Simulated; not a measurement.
# CH12OSi4: molecular dynamics, part 3 of 3

Purpose: to follow the molecule's vibrations and see whether its bonds hold. The start is relaxed first. Runs: 131 steps of 0.25 fs under a Langevin thermostat at 400 K; 159 steps of 0.5 fs under a Langevin thermostat at 500 K; 166 steps of 1 fs at constant energy, with velocities drawn for 1000 K. SMILES of the start: CO[Si]([SiH3])([SiH3])[SiH3].

RKS BHLYP/6-31G.

### 14 Frames and traces

The trajectory, every 9 steps (energies from step 0):

```tsv
time (fs)	T (K)	potential energy change (meV/atom)	total energy change (meV/atom)
0.0	1000	0.0	0.00
9.0	480	61.7	1.97
18.0	391	73.1	3.13
27.0	333	78.9	2.31
36.0	693	35.9	0.58
45.0	514	57.5	1.70
54.0	580	49.8	1.58
63.0	397	71.1	1.84
72.0	450	65.3	2.13
81.0	407	70.1	1.92
90.0	555	52.7	1.55
99.0	510	57.5	1.12
108.0	550	53.3	1.68
117.0	421	68.8	2.31
126.0	516	57.9	2.22
135.0	517	57.3	1.77
144.0	645	41.7	0.92
153.0	553	53.0	1.67
162.0	408	70.5	2.46
166.0	528	56.0	1.80
```

time (fs), T (K) and a bar:
```
      0.0       1000 ##############################
      7.0        607 #############
     14.0        612 ##############
     22.0        654 ###############
     29.0        496 #########
     36.0        693 #################
     43.0        410 #####
     51.0        569 ############
     58.0        435 ######
     65.0        338 ##
     72.0        450 #######
     79.0        340 ##
     87.0        310 #
     94.0        354 ###
    101.0        291 
    108.0        550 ###########
    115.0        508 #########
    123.0        600 #############
    130.0        538 ##########
    137.0        575 ############
    144.0        645 ###############
    152.0        546 ###########
    159.0        678 ################
    166.0        528 ##########
```

Maxima of the velocity power spectrum (cm⁻¹, relative height; resolution about 400 cm⁻¹): 200 (53), 900 (59), 1610 (13), 2210 (100), 3220 (28).

### 15 Snapshots as a file

Positions (Å) and forces (eV/Å):

```xyz
18
time_fs=28.0 T=373 dE=1.3423
Si   -0.035    0.036    0.046    0.196   -0.469   -0.782
O    -0.104   -0.250    1.745    0.252    0.093    0.282
C    -1.121   -0.569    2.674   -1.890    3.822    1.299
H    -1.233   -1.585    2.817   -0.146   -2.222   -0.027
H    -0.875   -0.118    3.699   -0.034   -0.599   -1.670
H    -2.195   -0.112    2.441    2.322   -0.952    0.040
Si    2.335   -0.063   -0.849   -0.002    1.864    3.690
H     2.860   -1.284   -0.122    0.154    0.264   -0.705
H     2.212    0.043   -2.240   -0.040   -0.431   -1.995
H     3.244    1.277   -0.455   -1.169   -1.772   -0.318
Si   -1.244    2.000   -0.562    0.165   -1.486   -0.480
H    -2.594    1.716    0.025   -0.030    0.427   -0.298
H    -0.581    3.160   -0.002    0.118    0.796    0.173
H    -1.177    1.943   -2.090   -0.300    0.301    0.640
Si   -1.060   -1.902   -1.074    0.518   -0.694    2.634
H    -2.405   -2.413   -0.563    0.410    0.398   -0.094
H    -1.229   -1.553   -2.440    0.091    0.003   -1.592
H    -0.071   -3.048   -0.670   -0.614    0.656   -0.797
18
time_fs=55.0 T=440 dE=1.2034
Si    0.039   -0.021    0.038   -0.830    1.194    1.212
O    -0.146   -0.122    1.793    0.348   -0.038   -0.684
C    -1.186   -0.675    2.635    4.685   -2.059    1.133
H    -0.811   -1.698    3.047   -0.783    1.772   -0.778
H    -1.259   -0.021    3.455   -0.460    0.759    0.918
H    -2.042   -0.815    2.129   -3.196   -0.370   -1.585
Si    2.212   -0.150   -0.851    2.052    1.875    0.992
H     3.038   -1.347   -0.358   -0.495    0.572   -0.278
H     1.843   -0.267   -2.250   -0.057   -0.318   -0.872
H     3.183    1.226   -0.831   -1.340   -1.863    0.191
Si   -1.273    2.051   -0.560   -0.072   -1.130   -1.200
H    -2.692    2.051   -0.012    0.481   -0.190   -0.128
H    -0.624    3.277   -0.120    0.396    0.519    0.339
H    -1.354    2.154   -2.121   -0.013   -0.136    1.041
Si   -0.920   -1.830   -1.036   -0.755   -2.000    1.371
H    -2.280   -2.087   -0.350    0.642    0.046   -0.360
H    -1.236   -1.439   -2.389   -0.008    0.041   -1.008
H    -0.125   -3.202   -0.904   -0.593    1.325   -0.303
18
time_fs=83.0 T=590 dE=0.8678
Si   -0.040    0.112    0.087    0.598   -1.378   -1.216
O    -0.079   -0.027    1.784    0.254    0.072   -0.018
C    -1.101   -0.749    2.466    0.096   -2.085   -0.933
H    -0.586   -1.474    3.122   -0.593    0.478   -0.206
H    -1.663   -0.038    3.021   -0.761    0.151    0.461
H    -1.747   -1.359    1.714    0.848    1.212    1.601
Si    2.098   -0.162   -0.835    1.524   -0.555   -0.115
H     2.824   -1.347   -0.218   -0.381    0.361    0.190
H     2.067   -0.678   -2.278   -0.302    0.652    0.442
H     3.061    0.997   -0.668   -0.395   -0.185   -0.233
Si   -1.164    1.956   -0.548   -1.875    1.873   -0.627
H    -2.527    1.916    0.108    0.231   -0.184   -0.001
H    -0.610    3.236   -0.050    0.379    0.090    0.157
H    -1.546    2.281   -1.997    0.504   -0.581    0.420
Si   -0.930   -1.836   -1.009    0.169   -0.810   -0.803
H    -2.259   -2.468   -0.631    0.481    0.235    0.046
H    -0.995   -1.549   -2.494   -0.227    0.328    0.327
H     0.182   -2.895   -1.093   -0.552    0.327    0.510
18
time_fs=111.0 T=489 dE=1.0967
Si   -0.073    0.063    0.015   -0.007    0.269    0.851
O    -0.026   -0.031    1.790   -0.266   -0.670   -0.824
C    -0.992   -0.817    2.478   -3.348    0.307   -2.431
H    -0.642   -1.070    3.393    1.255   -0.665    2.853
H    -1.988   -0.306    2.604    1.172    0.178    0.046
H    -1.355   -1.748    1.976    1.069    0.469    0.002
Si    2.126   -0.140   -0.769   -2.272   -3.984   -1.650
H     2.765   -1.332   -0.143    0.002    0.118    0.325
H     1.919   -0.733   -2.245    0.308    0.985    1.161
H     2.897    0.946   -0.661    2.304    3.146    0.062
Si   -1.199    2.065   -0.541    0.445   -0.236   -0.585
H    -2.630    2.156   -0.129    0.140    0.062    0.158
H    -0.356    3.265   -0.212   -0.320   -0.138    0.088
H    -1.164    1.886   -2.026   -0.167    0.316   -0.151
Si   -0.967   -1.870   -1.016   -0.542    0.597   -1.381
H    -2.276   -2.317   -0.462    0.012   -0.128   -0.121
H    -1.020   -1.664   -2.567   -0.355    0.228    1.086
H     0.048   -2.898   -1.032    0.569   -0.856    0.510
18
time_fs=138.0 T=567 dE=0.9227
Si   -0.077    0.029   -0.006   -0.108   -0.081   -0.807
O    -0.045   -0.227    1.707    0.544    0.503   -0.322
C    -0.907   -0.853    2.623   -0.703    2.103    2.107
H    -0.739   -0.365    3.664   -0.007   -1.123   -1.828
H    -1.962   -0.633    2.416    0.173   -0.351   -0.178
H    -0.736   -1.904    2.672    0.079   -0.725    0.091
Si    2.206   -0.103   -0.716   -1.104    0.817   -1.299
H     2.848   -1.111    0.108    0.510   -0.602    0.127
H     2.168   -0.352   -2.278    0.174   -0.068    1.330
H     2.828    1.228   -0.545    0.320    0.134    0.072
Si   -1.227    2.187   -0.653    1.763   -1.206    2.680
H    -2.459    2.034    0.138   -0.555    0.307   -0.130
H    -0.301    3.164    0.087   -0.591   -0.169   -0.569
H    -1.345    2.440   -2.047   -0.222    0.228   -1.288
Si   -1.048   -1.924   -1.024   -0.528    2.507   -1.315
H    -2.344   -2.137   -0.419   -1.006   -0.170    0.191
H    -1.230   -1.496   -2.540    0.208   -0.736    1.196
H    -0.308   -3.094   -0.741    1.050   -1.368   -0.059
18
time_fs=166.0 T=528 dE=1.0077
Si   -0.113    0.005   -0.106   -0.003    0.233    1.120
O    -0.022   -0.332    1.606    0.504    0.214   -0.625
C    -0.826   -0.815    2.686    2.717    2.077    1.540
H    -1.013    0.076    3.365    0.035   -1.270   -0.702
H    -1.734   -1.165    2.325   -1.604   -1.224   -0.216
H    -0.157   -1.528    3.250   -1.420    0.478   -0.677
Si    2.250    0.009   -0.633    0.459    2.557   -0.054
H     2.840   -1.019    0.217    0.340   -0.550    0.050
H     2.463   -0.072   -2.108   -0.018   -0.528   -0.019
H     3.107    1.417   -0.372   -1.348   -1.670    0.007
Si   -1.150    2.108   -0.605    0.313    0.805    0.305
H    -2.552    2.345   -0.200   -0.397   -0.413    0.137
H    -0.543    3.459   -0.198    0.207   -0.841   -0.033
H    -1.127    2.098   -2.070   -0.049    0.044   -0.675
Si   -1.203   -1.919   -1.031    0.426    0.395   -0.397
H    -2.527   -2.272   -0.536   -0.746    0.224    0.339
H    -1.354   -1.778   -2.539    0.378   -0.356    0.475
H    -0.367   -2.999   -0.425    0.208   -0.174   -0.574
```

Reading of run 3. The temperature starts at 1000 K and averages 508 K in the second half, where it ranges from 291 to 678 K. About half is expected from a start at a minimum: kinetic energy passes into potential energy until both shares match. The total energy strays from its start by at most 3.32 meV/atom, 5.6 % of the mean kinetic energy, which is poor: the step of 1 fs is too long for the fastest motion. The bonding pattern survives the run.

### 16 What came out

What follows sums up all 3 parts.

```
                                 quantity                                    value
                  relaxation of the start                 22 moves, 0.888 eV lower
                            run 1: length                     131 steps of 0.25 fs
  run 1: temperature, first and last step                            378 and 296 K
          run 1: temperature, second half            mean 218 K, from 165 to 303 K
     run 1: potential energy, second half  +27 meV/atom from this run's first step
            run 1: bonds formed or broken                                        0
                            run 2: length                      159 steps of 0.5 fs
  run 2: temperature, first and last step                            472 and 270 K
          run 2: temperature, second half            mean 353 K, from 261 to 405 K
     run 2: potential energy, second half  +24 meV/atom from this run's first step
            run 2: bonds formed or broken                                        0
                            run 3: length                        166 steps of 1 fs
  run 3: temperature, first and last step                           1000 and 528 K
          run 3: temperature, second half            mean 508 K, from 291 to 678 K
     run 3: potential energy, second half  +58 meV/atom from this run's first step
run 3: largest change of the total energy                            3.32 meV/atom
            run 3: bonds formed or broken                                        0
```

Mean temperatures of the second halves: 218 K, 353 K, 508 K. No bond formed or broke in any run. 166 fs on 18 atoms is far too short and small for converged averages. The nuclei move classically, without zero-point motion, which matters most for hydrogen. In so small a basis the energies are only a sketch.

Wall times with 18 atoms in the input: BHLYP/6-31G relaxation, 4 min; BHLYP/6-31G dynamics (3 runs), 19 to 25 min each. They ran on 2 threads of Arm Neoverse N1. Launch command: `dft run input.yaml --threads 2 --pin off --max-ram 3072MiB --backend cpu --events-out ev --progress --plain --runs-dir out`. This isn't a like-for-like benchmark. The hosts were shared with other jobs. The program was a development build.
